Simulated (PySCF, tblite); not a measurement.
**C₂H₃FOSSe, a complex of two parts: infrared bands, NMR shifts, interaction energy and electronic excitations**

Wanted: the infrared bands, NMR shifts, interaction energy and electronic excitations for `C[Se]F` with `O=C=S`.

Programs: tblite 0.8.0 and PySCF 2.14.0. All values are calculated, for the isolated system unless a continuum is named. Atoms count from 0, parts from 1.

## 1. The system as given

9 atoms, charge 0, multiplicity 1; geometry: rigid parts in contact. Parts: 1 = atoms 0–5, `C[Se]F`, charge 0; 2 = atoms 6–8, `O=C=S`, charge 0.

## 2. Search for minima with GFN2-xTB

The job: settings as JSON, then the geometry in Å.

```
{"job": {"kind": "dock", "xc": "GFN2-xTB", "basis": "xTB"}, "charge": 0, "multiplicity": 1, "parts": [{"atoms": "0-5", "charge": 0, "multiplicity": 1}, {"atoms": "6-8", "charge": 0, "multiplicity": 1}]}
C     -0.580852    -0.040757     0.007570
Se     1.013858     1.066790    -0.064713
F      2.174156    -0.344775    -0.000328
H     -0.587809    -0.600874     0.938766
H     -1.432108     0.632306    -0.034863
H     -0.587245    -0.712689    -0.846434
O     -0.762746     4.085726     2.429279
C     -0.331466     4.006637     1.361771
S      0.243499     3.901199    -0.061424
```

With the program's defaults for keys left out, this is: GFN2-xTB search for minima from random contacts, gas phase.

Run with:

```sh
OMP_NUM_THREADS=1 python cluster_run.py task.json out
```

This one command runs all jobs of the session in turn.

Output:

```text
step      E/eV     max force
  0    -572.18739    0.391
  1    -572.18895    0.753
  2    -572.19564    0.376
  3    -572.21129    0.445
  4    -572.21797    0.387
  5    -572.22263    0.281
  6    -572.22734    0.269
  7    -572.23470    0.320
  8    -572.24092    0.154
  9    -572.24275    0.144
 10    -572.24393    0.121
 11    -572.24484    0.094
 12    -572.24556    0.082
 13    -572.24614    0.051
 14    -572.24637    0.032
 15    -572.24648    0.024
 16    -572.24655    0.024
 17    -572.24661    0.025
 18    -572.24669    0.041
 19    -572.24680    0.045
 20    -572.24696    0.048
 21    -572.24723    0.075
 22    -572.24772    0.119
 23    -572.24864    0.255
 24    -572.25030    0.449
 25    -572.25288    0.593
 26    -572.25668    0.450
 27    -572.25956    0.177
 28    -572.26103    0.202
 29    -572.26200    0.208
 30    -572.26245    0.054
 31    -572.26257    0.034
 32    -572.26267    0.046
 33    -572.26279    0.052
 34    -572.26291    0.041
 35    -572.26299    0.024
 36    -572.26305    0.033
 37    -572.26314    0.057
 38    -572.26327    0.075
 39    -572.26342    0.069
 40    -572.26354    0.035
 41    -572.26361    0.027
 42    -572.26366    0.034
 43    -572.26373    0.048
 44    -572.26383    0.050
 45    -572.26394    0.038
 46    -572.26404    0.037
 47    -572.26414    0.038
 48    -572.26428    0.056
 49    -572.26455    0.072
 50    -572.26510    0.116
 51    -572.26603    0.172
 52    -572.26713    0.175
 53    -572.26796    0.195
 54    -572.26753    0.202
 55    -572.26892    0.052
 56    -572.26910    0.066
 57    -572.26937    0.071
 58    -572.26963    0.046
 59    -572.26981    0.037
 60    -572.27001    0.037
 61    -572.27025    0.043
 62    -572.27062    0.074
 63    -572.27126    0.128
 64    -572.27227    0.218
 65    -572.27255    0.301
 66    -572.27373    0.179
 67    -572.27415    0.128
 68    -572.27438    0.017
 69    -572.27442    0.025
 70    -572.27444    0.025
 71    -572.27444    0.004

distinct minima (kcal/mol above the one taken): 0.00 -2.53 -2.74
by PBE0-D3(BJ)/def2-SVP single points: 0.00 0.98 1.27
binding energy -2.631 kcal/mol
```

Step by step:

| step | energy from step 0 (eV) | largest force (eV/Å) |
| --- | --- | --- |
| 0 | 0.0000 | 0.3915 |
| 3 | -0.0239 | 0.4445 |
| 6 | -0.0399 | 0.2695 |
| 9 | -0.0554 | 0.1442 |
| 12 | -0.0582 | 0.0818 |
| 15 | -0.0591 | 0.0239 |
| 18 | -0.0593 | 0.0410 |
| 21 | -0.0598 | 0.0751 |
| 24 | -0.0629 | 0.4480 |
| 27 | -0.0722 | 0.1771 |
| 30 | -0.0751 | 0.0537 |
| 33 | -0.0754 | 0.0511 |
| 36 | -0.0757 | 0.0332 |
| 39 | -0.0760 | 0.0688 |
| 42 | -0.0763 | 0.0341 |
| 45 | -0.0765 | 0.0372 |
| 48 | -0.0769 | 0.0559 |
| 51 | -0.0786 | 0.1712 |
| 54 | -0.0801 | 0.2024 |
| 57 | -0.0820 | 0.0708 |
| 60 | -0.0826 | 0.0377 |
| 63 | -0.0839 | 0.1280 |
| 66 | -0.0863 | 0.1792 |
| 69 | -0.0870 | 0.0250 |
| 71 | -0.0870 | 0.0047 |

Distances of close pairs at the start and the end, largest changes first:

| bond | before (Å) | after (Å) | change (Å) |
| --- | --- | --- | --- |
| C7–S8 | 1.539 | 1.544 | +0.005 |
| Se1–F2 | 1.828 | 1.833 | +0.004 |
| O6–C7 | 1.154 | 1.152 | -0.002 |
| C0–Se1 | 1.943 | 1.944 | +0.001 |
| C0–H5 | 1.087 | 1.087 | +0.001 |
| C0–H3 | 1.087 | 1.087 | +0.001 |
| C0–H4 | 1.086 | 1.086 | -0.000 |

Contacts between the parts in the structure taken on (a selection, picked against the atoms' radii; other short pairs can be missing):

| atoms | distance (Å) | kind (by distance and angle) | angle (°) |
| --- | --- | --- | --- |
| Se1···S8 | 3.12 | chalcogen bond | 175 |

Minima and a leading contact of each: 0.00 kcal/mol, Se1···S8 3.12 Å (chalcogen bond); -2.53 kcal/mol, Se1···O6 2.61 Å (chalcogen bond); -2.74 kcal/mol, Se1···O6 2.74 Å (chalcogen bond).

## 3. Harmonic vibrations: GFN2-xTB

The job: settings as JSON, then the geometry in Å.

```
{"job": {"kind": "ir", "xc": "GFN2-xTB", "basis": "xTB"}, "charge": 0, "multiplicity": 1, "parts": [{"atoms": "0-5", "charge": 0, "multiplicity": 1}, {"atoms": "6-8", "charge": 0, "multiplicity": 1}]}
C     -0.559737     0.150930    -0.002311
Se     1.111141     1.133103     0.141838
F      2.117430    -0.386885     0.331940
H     -0.696934    -0.435848     0.902624
H     -1.360820     0.875398    -0.113624
H     -0.508428    -0.495747    -0.874821
O     -0.271201     3.619849     2.392905
C     -0.302774     3.699044     1.243609
S     -0.379390     3.833718    -0.292534
```

Method: GFN2-xTB harmonic vibrations, gas phase.

Output:

```text
mode    cm-1     km/mol
  1      15.2      1.89
  2      40.6      0.94
  3      62.2      1.26
  4      69.6      4.00
  5      79.6      0.46
  6      99.9      0.52
  7     212.5      4.52
  8     411.8     49.11
  9     429.8     17.60
 10     492.1    153.78
 11     578.2     20.72
 12     849.9     40.12
 13     881.0      6.18
 14     937.3      1.43
 15    1269.7      1.11
 16    1407.7      2.04
 17    1422.4      7.15
 18    2186.8    895.66
 19    3009.1      1.06
 20    3019.1      1.71
 21    3039.4     11.03
```

The strongest bands and the atoms that carry them:

| cm⁻¹ | km/mol | atoms |
| --- | --- | --- |
| 412 | 49.1 | C7 74 %, O6 20 % |
| 430 | 17.6 | C7 76 %, O6 18 % |
| 492 | 153.8 | F2 81 %, Se1 18 % |
| 578 | 20.7 | C0 71 %, Se1 15 % |
| 850 | 40.1 | H4 49 %, H3 17 %, C0 16 %, H5 16 % |
| 2187 | 895.7 | C7 69 %, O6 29 % |

Strongest bands of the parts alone (cm⁻¹, km/mol): part 1: 499 (108), 577 (24), 847 (34); part 2: 430 (23), 430 (23), 2198 (936). Tight-binding stretches of bonds to Ge, As and heavier atoms can be hundreds of cm⁻¹ off.

On forming the cluster at 298.15 K and 1 atm (harmonic, kcal/mol): zero-point energy +0.28, all enthalpy terms beyond the electronic energy +0.82, −TΔS +8.62.

## 4. Nuclear shieldings: PBE0/pcSseg-1

The job: settings as JSON, then the geometry in Å.

```
{"job": {"kind": "nmr", "xc": "PBE0", "basis": "pcSseg-1"}, "charge": 0, "multiplicity": 1, "parts": [{"atoms": "0-5", "charge": 0, "multiplicity": 1}, {"atoms": "6-8", "charge": 0, "multiplicity": 1}]}
C     -0.559737     0.150930    -0.002311
Se     1.111141     1.133103     0.141838
F      2.117430    -0.386885     0.331940
H     -0.696934    -0.435848     0.902624
H     -1.360820     0.875398    -0.113624
H     -0.508428    -0.495747    -0.874821
O     -0.271201     3.619849     2.392905
C     -0.302774     3.699044     1.243609
S     -0.379390     3.833718    -0.292534
```

Method: GIAO PBE0/pcSseg-1 NMR shielding, non-relativistic, gas phase.

Output:

```text
coarse grid: 41904 points
cycle   1  E = -3051.6779633578  dE = -2.990e-01  |g| = 1.098e+00  |ddm| = 3.045e+00
cycle   2  E = -3051.0403311708  dE =  6.376e-01  |g| = 2.114e+00  |ddm| = 1.643e+00
cycle   3  E = -3051.7976219242  dE = -7.573e-01  |g| = 3.928e-01  |ddm| = 1.342e+00
cycle   4  E = -3051.8205344913  dE = -2.291e-02  |g| = 1.965e-01  |ddm| = 4.139e-01
cycle   5  E = -3051.8294152709  dE = -8.881e-03  |g| = 5.224e-02  |ddm| = 2.017e-01
cycle   6  E = -3051.8299371540  dE = -5.219e-04  |g| = 1.373e-02  |ddm| = 4.335e-02
cycle   7  E = -3051.8299698600  dE = -3.271e-05  |g| = 4.702e-03  |ddm| = 1.261e-02
cycle   8  E = -3051.8299748531  dE = -4.993e-06  |g| = 1.118e-03  |ddm| = 4.429e-03
final grid: 86168 points
cycle   9  E = -3051.8300178349  dE =  2.731e-07  |g| = 1.739e-03  |ddm| = 2.613e-03
cycle  10  E = -3051.8300168862  dE =  9.486e-07  |g| = 2.807e-03  |ddm| = 3.403e-03
cycle  11  E = -3051.8300184514  dE = -1.565e-06  |g| = 2.873e-04  |ddm| = 1.923e-03
cycle  12  E = -3051.8300184665  dE = -1.515e-08  |g| = 5.063e-05  |ddm| = 2.146e-04
cycle  13  E = -3051.8300184670  dE = -5.052e-10  |g| = 2.065e-05  |ddm| = 5.992e-05
converged SCF energy = -3051.8300184670

GIAO shielding tensors (ppm)
atom      isotropic    diamagn.    paramagn.     s11        s22        s33       span
  0 C      156.545     250.324     -93.779    121.251    171.580    176.804     55.553
  1 Se    -187.190    2997.111   -3184.301  -2749.600    166.347   2021.683   4771.283
  2 F      534.152     475.115      59.037    349.818    416.337    836.301    486.483
  3 H       27.862      31.129      -3.268     23.566     25.825     34.194     10.628
  4 H       29.207      31.650      -2.443     23.925     28.332     35.365     11.440
  5 H       27.796      30.472      -2.676     23.050     25.916     34.422     11.371
  6 O       59.658     399.507    -339.849   -104.986    -87.196    371.156    476.142
  7 C       22.795     262.256    -239.462   -108.528   -103.638    280.551    389.078
  8 S      763.956    1056.744    -292.788    641.177    669.671    981.020    339.843

== part 1 alone, relaxed ==
coarse grid: 25232 points
cycle   1  E = -2540.5140634499  dE = -9.264e-01  |g| = 8.806e-01  |ddm| = 2.293e+00
cycle   2  E = -2540.3459940062  dE =  1.681e-01  |g| = 1.244e+00  |ddm| = 1.054e+00
cycle   3  E = -2540.5682211692  dE = -2.222e-01  |g| = 2.853e-01  |ddm| = 8.463e-01
cycle   4  E = -2540.5812650952  dE = -1.304e-02  |g| = 6.264e-02  |ddm| = 1.729e-01
cycle   5  E = -2540.5817464480  dE = -4.814e-04  |g| = 1.713e-02  |ddm| = 5.751e-02
cycle   6  E = -2540.5818242776  dE = -7.783e-05  |g| = 4.249e-03  |ddm| = 1.893e-02
cycle   7  E = -2540.5818281143  dE = -3.837e-06  |g| = 6.432e-04  |ddm| = 3.360e-03
final grid: 52008 points
cycle   8  E = -2540.5817955574  dE = -4.789e-08  |g| = 7.504e-04  |ddm| = 1.373e-03
cycle   9  E = -2540.5817954788  dE =  7.868e-08  |g| = 1.043e-03  |ddm| = 1.201e-03
cycle  10  E = -2540.5817956289  dE = -1.501e-07  |g| = 1.952e-04  |ddm| = 6.343e-04
cycle  11  E = -2540.5817956348  dE = -5.952e-09  |g| = 1.322e-05  |ddm| = 1.343e-04
cycle  12  E = -2540.5817956349  dE = -3.638e-11  |g| = 3.750e-06  |ddm| = 1.429e-05
converged SCF energy = -2540.5817956349

GIAO shielding tensors (ppm)
atom      isotropic    diamagn.    paramagn.     s11        s22        s33       span
  0 C      152.644     248.031     -95.386    118.554    166.056    173.322     54.768
  1 Se    -664.874    2994.184   -3659.059  -4023.648    -15.339   2044.364   6068.011
  2 F      631.023     473.129     157.894    360.925    417.083   1115.060    754.134
  3 H       27.473      28.725      -1.252     23.010     26.311     33.097     10.087
  4 H       29.341      28.596       0.745     24.842     26.130     37.052     12.210
  5 H       27.502      28.726      -1.224     23.059     26.334     33.112     10.053

== part 2 alone, relaxed ==
coarse grid: 3800 points
cycle   1  E = -511.1471634760  dE =  5.637e-01  |g| = 6.079e-01  |ddm| = 1.923e+00
cycle   2  E = -510.8347413420  dE =  3.124e-01  |g| = 1.434e+00  |ddm| = 1.002e+00
cycle   3  E = -511.2090882030  dE = -3.743e-01  |g| = 1.664e-01  |ddm| = 7.810e-01
cycle   4  E = -511.2158327091  dE = -6.745e-03  |g| = 7.250e-02  |ddm| = 2.152e-01
cycle   5  E = -511.2172083978  dE = -1.376e-03  |g| = 8.948e-03  |ddm| = 6.478e-02
cycle   6  E = -511.2172262707  dE = -1.787e-05  |g| = 2.293e-03  |ddm| = 8.896e-03
cycle   7  E = -511.2172275677  dE = -1.297e-06  |g| = 1.127e-04  |ddm| = 2.037e-03
final grid: 34168 points
cycle   8  E = -511.2477157927  dE =  3.525e-06  |g| = 1.009e-02  |ddm| = 1.333e-02
cycle   9  E = -511.2476688404  dE =  4.695e-05  |g| = 1.906e-02  |ddm| = 1.426e-02
cycle  10  E = -511.2477327909  dE = -6.395e-05  |g| = 2.008e-03  |ddm| = 9.515e-03
cycle  11  E = -511.2477336996  dE = -9.086e-07  |g| = 5.663e-04  |ddm| = 2.071e-03
cycle  12  E = -511.2477337894  dE = -8.980e-08  |g| = 2.960e-05  |ddm| = 5.392e-04
cycle  13  E = -511.2477337896  dE = -2.606e-10  |g| = 6.121e-06  |ddm| = 3.570e-05
converged SCF energy = -511.2477337896

GIAO shielding tensors (ppm)
atom      isotropic    diamagn.    paramagn.     s11        s22        s33       span
  0 O       77.754     399.867    -322.113    -91.023    -91.019    415.304    506.327
  1 C       25.512     262.682    -237.170   -106.386   -106.385    289.307    395.693
  2 S      785.835    1056.493    -270.658    647.837    647.840   1061.828    413.992
```

Run time: 23 s. Hardware: 1 thread of Arm Neoverse V2, shared host; peak memory 0.67 GiB.

Shifts follow as δ = σ(reference) − σ, with reference shieldings (ppm) from runs at the same level and on the same kind of geometry: $^{1}$H TMS 31.72, $^{13}$C TMS 186.9, $^{19}$F CFCl3 170.9, $^{17}$O H2O 336.1, $^{77}$Se Me2Se 1758, $^{33}$S CS2 504. The references are single molecules in the gas phase, so shifts against H2O, NH3, PH3, H3PO4 or CFCl3 are not on the usual liquid scales and can be off by tens of ppm.

| atoms | environment | σ (ppm) | δ (ppm) |
| --- | --- | --- | --- |
| C7 | carbon bonded to O, S | 22.8 | 164.1 |
| C0 | carbon bonded to Se, 3 H | 156.5 | 30.4 |
| H5 | hydrogen on a carbon bonded to Se | 27.80 | 3.92 |
| H3 | hydrogen on a carbon bonded to Se | 27.86 | 3.86 |
| H4 | hydrogen on a carbon bonded to Se | 29.21 | 2.51 |
| Se1 | selenium bonded to C, F | -187 | 1946 |
| F2 | fluorine bonded to Se | 534.2 | -363.2 |
| O6 | oxygen bonded to C | 59.7 | 276.4 |
| S8 | sulfur bonded to C | 764 | -260 |

Charges from the same density, by scheme (e):

| atoms | Mulliken | IAO | Hirshfeld | ESP fit |
| --- | --- | --- | --- | --- |
| C0 | -0.34 | -0.55 | -0.14 | -0.55 |
| Se1 | 0.30 | 0.48 | 0.16 | 0.08 |
| F2 | -0.46 | -0.48 | -0.22 | -0.21 |
| O6 | -0.22 | -0.25 | -0.12 | -0.20 |
| C7 | 0.24 | 0.24 | 0.17 | 0.30 |
| S8 | 0.00 | 0.04 | 0.01 | -0.04 |

Mayer bond orders: C0–Se1 1.04, Se1–F2 0.77, O6–C7 2.10, C7–S8 1.79.

What binding changes (parts relaxed alone, same level, their own basis):

| atom | σ alone (ppm) | σ in the cluster | shift on binding (ppm) |
| --- | --- | --- | --- |
| Se1 | -664.87 | -187.19 | -477.68 |
| F2 | 631.02 | 534.15 | +96.87 |
| S8 | 785.84 | 763.96 | +21.88 |
| O6 | 77.75 | 59.66 | +18.10 |
| C0 | 152.64 | 156.54 | -3.90 |
| H3 | 27.47 | 27.86 | -0.39 |
| H5 | 27.50 | 27.80 | -0.29 |
| H4 | 29.34 | 29.21 | +0.13 |

(Part 1 of 3 ends here.)
